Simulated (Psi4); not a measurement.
# CrH4 (SMILES [H][Cr]([H])([H])[H]), step by step

Wanted: a structure relaxation (U-r2SCAN-3c/def2-mTZVPP), then vibrational wavenumbers, then the energy (UMP2/cc-pVTZ) of CrH4. 

The calculation is run with Psi4 1.11.

**1. The molecule**

CrH4 has 5 atoms, charge 0, and is taken as a triplet. As SMILES, `[H][Cr]([H])([H])[H]`. The shape comes from GFN2-xTB, which is rough for such elements, and wasn't checked as a minimum. The run starts from this shape.

Bond lengths: Cr1–H2 1.553 Å, Cr1–H3 1.553 Å, Cr1–H4 1.552 Å, Cr1–H5 1.553 Å. Angles: H2–Cr1–H3 109.4°, H2–Cr1–H4 109.7°, H2–Cr1–H5 109.3°, H3–Cr1–H4 109.3°, H3–Cr1–H5 109.2°, H4–Cr1–H5 109.8°.

**2. A structure relaxation at U-r2SCAN-3c/def2-mTZVPP (density fitting) (run 1)**

The input, job.dat:

```
memory 1600 mb

molecule molecule1 {
  0 3
  Cr    -0.002300     0.001930     0.000380
  H      0.009710    -0.019490     1.552760
  H      1.458230     0.009740    -0.528040
  H     -0.736930     1.274070    -0.500210
  H     -0.728720    -1.266260    -0.524880
}

set {
  reference uks
  geom_maxiter 60
}

e, wfn = opt('r2scan-3c', return_wfn=True)
print_variables()
```

The run is started by

```
psi4 -i job.dat -o job.out -n 1
```

job.out:

```text
Psi4 1.11 release

gradient() will perform analytic gradient computation.

   => Loading Basis Set <=

    Name: DEF2-MTZVPP
    Role: ORBITAL
    Keyword: BASIS

   => R2SCAN3C: Empirical Dispersion <=

        a1 =       0.420000
        a2 =       5.650000
       alp =      16.000000
        s6 =       1.000000
        s8 =       0.000000
        s9 =       2.000000
        ga =       2.000000
        gc =       1.000000
        wf =       6.000000

         ---------------------------------------------------------
                                   SCF
                              UKS Reference
                        1 Threads,   1525 MiB Core
         ---------------------------------------------------------

  ==> Geometry <==

[... 153 lines left out ...]
   @DF-UKS iter   7: -1046.70581728025581   -4.60972e-03   5.98621e-04 ADIIS/DIIS
[... 68 lines left out ...]
  @DF-UKS Final Energy: -1046.70678807047784
[... 306 lines left out ...]
   @DF-UKS iter   0: -1046.69433402708046   -1.04669e+03   2.33608e-03
[... 32 lines left out ...]
  @DF-UKS Final Energy: -1046.70819410092554
[... 227 lines left out ...]
   @DF-UKS iter   0: -1046.70670134974512   -1.04671e+03   2.37615e-04
[... 71 lines left out ...]
    Nuclear Repulsion Energy =             33.1508186405047240
[... 178 lines left out ...]
  "SCF TOTAL ENERGY"                      =>   -1046.708203871208
[... 5 lines left out ...]
  Array Variable Map:
  ----------------------------------------------------------------------------
  "-D GRADIENT"                           =>      -0.000000748001 ... 0.000022912320 5 by 3
  "CURRENT DIPOLE"                        =>      -0.003129038936 ... 0.000520738780 1 by 3
  "CURRENT GRADIENT"                      =>      -0.000135889628 ... 0.000041169879 5 by 3
  "DFT TOTAL GRADIENT"                    =>      -0.000135889628 ... 0.000041169879 5 by 3
  "DISPERSION CORRECTION GRADIENT"        =>      -0.000000067468 ... -0.000008195950 5 by 3
  "R2SCAN3C DISPERSION CORRECTION GRADIENT" =>      -0.000000067468 ... -0.000008195950 5 by 3
  "SCF DIPOLE"                            =>      -0.003129038936 ... 0.000520738780 1 by 3
  "SCF TOTAL ENERGIES"                    =>   -1046.706701349745 ... -1046.708203871208 1 by 10
  "SCF TOTAL GRADIENT"                    =>      -0.000135889628 ... 0.000041169879 5 by 3

    Psi4 run time: 0:00:51.91

[set-up sections that repeat, and orbital energies of the middle runs, are left out above]
```

On the terminal:

```text
Optimizer: Optimization complete!
```

Run time: 54 s. Hardware: 1 thread of Intel Xeon Platinum 8375C at 2.90GHz (Ice Lake), shared host; peak memory 0.63 GiB.

Step by step:

```tsv
step	energy from the first frame kept (eV)	largest force (eV/Å)
0	0.0000	0.5190
1	-0.0383	0.0502
2	-0.0385	0.0081
```

After the run. Bond lengths: Cr1–H2 1.591 Å, Cr1–H3 1.591 Å, Cr1–H4 1.591 Å, Cr1–H5 1.591 Å. Angles: H2–Cr1–H3 109.4°, H2–Cr1–H4 109.7°, H2–Cr1–H5 109.4°, H3–Cr1–H4 109.4°, H3–Cr1–H5 109.3°, H4–Cr1–H5 109.7°.

**3. The harmonic vibrations at U-r2SCAN-3c/def2-mTZVPP (density fitting) (run 2)**

The input, run.py:

```python
import psi4

psi4.set_memory('1600 MB')
psi4.set_num_threads(1)
psi4.set_output_file('crh4.out', False)

m = psi4.geometry("""
0 3
Cr    -0.002224     0.001867     0.000370
H      0.010089    -0.018430     1.591274
H      1.494102     0.010174    -0.539904
H     -0.757436     1.305312    -0.512401
H     -0.748381    -1.295750    -0.538831
units angstrom
""")

options = {'reference': 'uks', 't': 298.15, 'rotational_symmetry_number': 12}
psi4.set_options(options)

E = psi4.frequency('r2scan-3c', molecule=m)
print(f'r2scan-3c energy: {E:.10f} Eh')
```

The run is started by

```
python run.py
```

crh4.out:

```text
Psi4 1.11 release

         ----------------------------------------------------------
                                   FINDIF
         ----------------------------------------------------------

[... 718 lines left out ...]
   @DF-UKS iter   5: -1046.69980905665557   -6.62858e-01   1.86442e-03 DIIS/ADIIS
[... 721 lines left out ...]
 Dipole Z            :         -0.0059099            0.0038697           -0.0020402
[... 846 lines left out ...]
    Two-Electron Energy =                 473.9243525894918321
[... 848 lines left out ...]
   @S^2 Expected:                2.000000000E+00
[... 732 lines left out ...]
   @DF-UKS iter  17: -1046.70820348302732   -2.72848e-12   3.93367e-09 DIIS
[... 858 lines left out ...]
   @DF-UKS iter   9: -1046.70806043494190   -4.38285e-04   1.49055e-04 DIIS/ADIIS
[... 906 lines left out ...]
    Translational S                         37.988 [cal/(mol K)]      158.942 [J/(mol K)]       0.06053799 [mEh/K] (mol. weight = 55.9718 [u], P = 101325.00 [Pa])
[... 49 lines left out ...]
  Gibbs free energy, G = H - T * S
    Electronic contrib to G beyond E_e      -0.651 [kcal/mol]       -2.723 [kJ/mol]      -0.00103729 [Eh]
    Translational contrib to G              -9.845 [kcal/mol]      -41.191 [kJ/mol]      -0.01568894 [Eh]
    Rotational contrib to G                 -2.801 [kcal/mol]      -11.718 [kJ/mol]      -0.00446327 [Eh]
    Vibrational contrib to G                14.699 [kcal/mol]       61.501 [kJ/mol]       0.02342463 [Eh]
  Correction G                               1.403 [kcal/mol]        5.868 [kJ/mol]       0.00223513 [Eh]
  Total G, Gibbs energy at  298.15 [K]                                                -1046.70596877 [Eh]
  *** Absolute Gibbs energy, not a free energy of formation ***

[set-up sections that repeat, and orbital energies of the middle runs, are left out above]
```

Standard output:

```text
Warning: used thermodynamics relations inappropriate for low-frequency modes: ['410.4070' '565.5179']
r2scan-3c energy: -1046.7082038926 Eh
```

Wall time 7.7 min (1 thread of Intel Xeon Platinum 8375C at 2.90GHz (Ice Lake), shared host); peak memory 0.67 GiB.

**4. A single-point energy at UMP2/cc-pVTZ (density fitting) (run 3)**

The input, job.py:

```python
import psi4

psi4.set_memory('1600 MB')
psi4.set_num_threads(1)
psi4.set_output_file('run.log', False)

mol = psi4.geometry("""
0 3
Cr    -0.00420275     0.00352812     0.00069920
H      0.01906545    -0.03482765     3.00707205
H      2.82344358     0.01922607    -1.02027069
H     -1.43134660     2.46668219    -0.96829756
H     -1.41423513    -2.44861263    -1.01824302
units au
""")

psi4.set_options(dict(basis='cc-pVTZ', reference='uhf', freeze_core=True))

E = psi4.energy("mp2")
print(f'mp2 energy: {E:.10f} Eh')
for k, v in sorted(psi4.core.scalar_variables().items()):
    print(f'{k:45s} {v:18.10f}')
```

The run is started by

```
python job.py
```

run.log:

```text
h
    h
    h

    -----------------------------------------------------------------------

    Memory:     1.5 GiB
    Threads:    1
                ecpint, einsums, f̶o̶r̶t̶e̶, gauxc, gcp, g̶d̶m̶a̶, geometric, g̶p̶u̶_̶d̶f̶c̶c̶,
                i̶n̶t̶e̶g̶r̶a̶t̶o̶r̶x̶x̶, i̶p̶i̶, libefp, m̶d̶i̶, m̶p̶2̶d̶, m̶r̶c̶c̶, ooo,
                o̶p̶e̶n̶f̶e̶r̶m̶i̶o̶n̶p̶s̶i̶4̶, pcmsolver, p̶s̶i̶4̶f̶o̶c̶k̶c̶i̶, p̶s̶i̶x̶a̶s̶,
                p̶y̶e̶i̶n̶s̶u̶m̶s̶, r̶e̶s̶p̶, s̶i̶m̶i̶n̶t̶, s̶n̶s̶m̶p̶2̶,
                v̶2̶r̶d̶m̶_̶c̶a̶s̶s̶c̶f̶

    SCF Algorithm Type (re)set to DF.

   => Loading Basis Set <=

    Name: CC-PVTZ
    Role: ORBITAL
    Keyword: BASIS

[... 105 lines left out ...]
                           Total Energy        Delta E     RMS |[F,P]|
[... 4 lines left out ...]
   @DF-UHF iter   3: -1045.39222520770727   -1.20212e+00   1.76563e-03 DIIS/ADIIS
[... 3 lines left out ...]
   @DF-UHF iter   7: -1045.43268645197099    1.94379e-03   2.31043e-04 DIIS/ADIIS
[... 4 lines left out ...]
   @DF-UHF iter  92: -1045.39856346016450   -3.98735e-04   7.43618e-04 DIIS/ADIIS
[... 3 lines left out ...]
   @DF-UHF iter  96: -1045.40237762542984    1.08641e-03   6.12545e-04 DIIS/ADIIS
[... 3 lines left out ...]
   @DF-UHF iter 100: -1045.39773511988574    3.46344e-05   6.94517e-04 DIIS/ADIIS
[... 1 line left out ...]
PsiException: Could not converge SCF iterations in 100 iterations.

  Failed to converge.
```

Standard output:

```text
Traceback (most recent call last):
  File "job.py", line 19, in <module>
    E = psi4.energy("mp2")
psi4.driver.p4util.exceptions.SCFConvergenceError: Could not converge SCF iterations in 100 iterations.
```

It took 34 s on 1 thread of Intel Xeon Platinum 8375C at 2.90GHz (Ice Lake), shared host; peak memory 0.74 GiB.

The run stopped without converging.

**5. What came out**

```
                                                                                  quantity                      value
                                   run 1, U-r2SCAN-3c/def2-mTZVPP: total energy at the end             -1046.70820 Eh
                                             run 1, U-r2SCAN-3c/def2-mTZVPP: dipole moment                     0.01 D
                        run 1, U-r2SCAN-3c/def2-mTZVPP: HOMO energy (highest over α and β)                   -6.97 eV
                         run 1, U-r2SCAN-3c/def2-mTZVPP: LUMO energy (lowest over α and β)                   -3.60 eV
                                                      run 1, U-r2SCAN-3c/def2-mTZVPP: ⟨S²⟩                      2.156
                                run 2, U-r2SCAN-3c/def2-mTZVPP: lowest harmonic wavenumber                   410 cm⁻¹
                               run 2, U-r2SCAN-3c/def2-mTZVPP: highest harmonic wavenumber                  1830 cm⁻¹
                                         run 2, U-r2SCAN-3c/def2-mTZVPP: zero-point energy                62.3 kJ/mol
run 2, U-r2SCAN-3c/def2-mTZVPP: ideal-gas entropy at 298.15 K (symmetry number 12 as used)           54.9 cal/(mol K)
                                                                       run 3, UMP2/cc-pVTZ  no result (not converged)
```

What this shows: ⟨S²⟩ (run 1, U-r2SCAN-3c/def2-mTZVPP) is 2.16 where a pure triplet has 2.00: the reference is spin-contaminated. The optimisation (run 1, U-r2SCAN-3c/def2-mTZVPP) took 3 steps and changed the energy by -0.039 eV. ⟨S²⟩ (run 2, U-r2SCAN-3c/def2-mTZVPP) is 2.16 where a pure triplet has 2.00: the reference is spin-contaminated. All 9 modes are real, so the shape is a minimum at this level. 1 of the 3 runs gave no usable result.
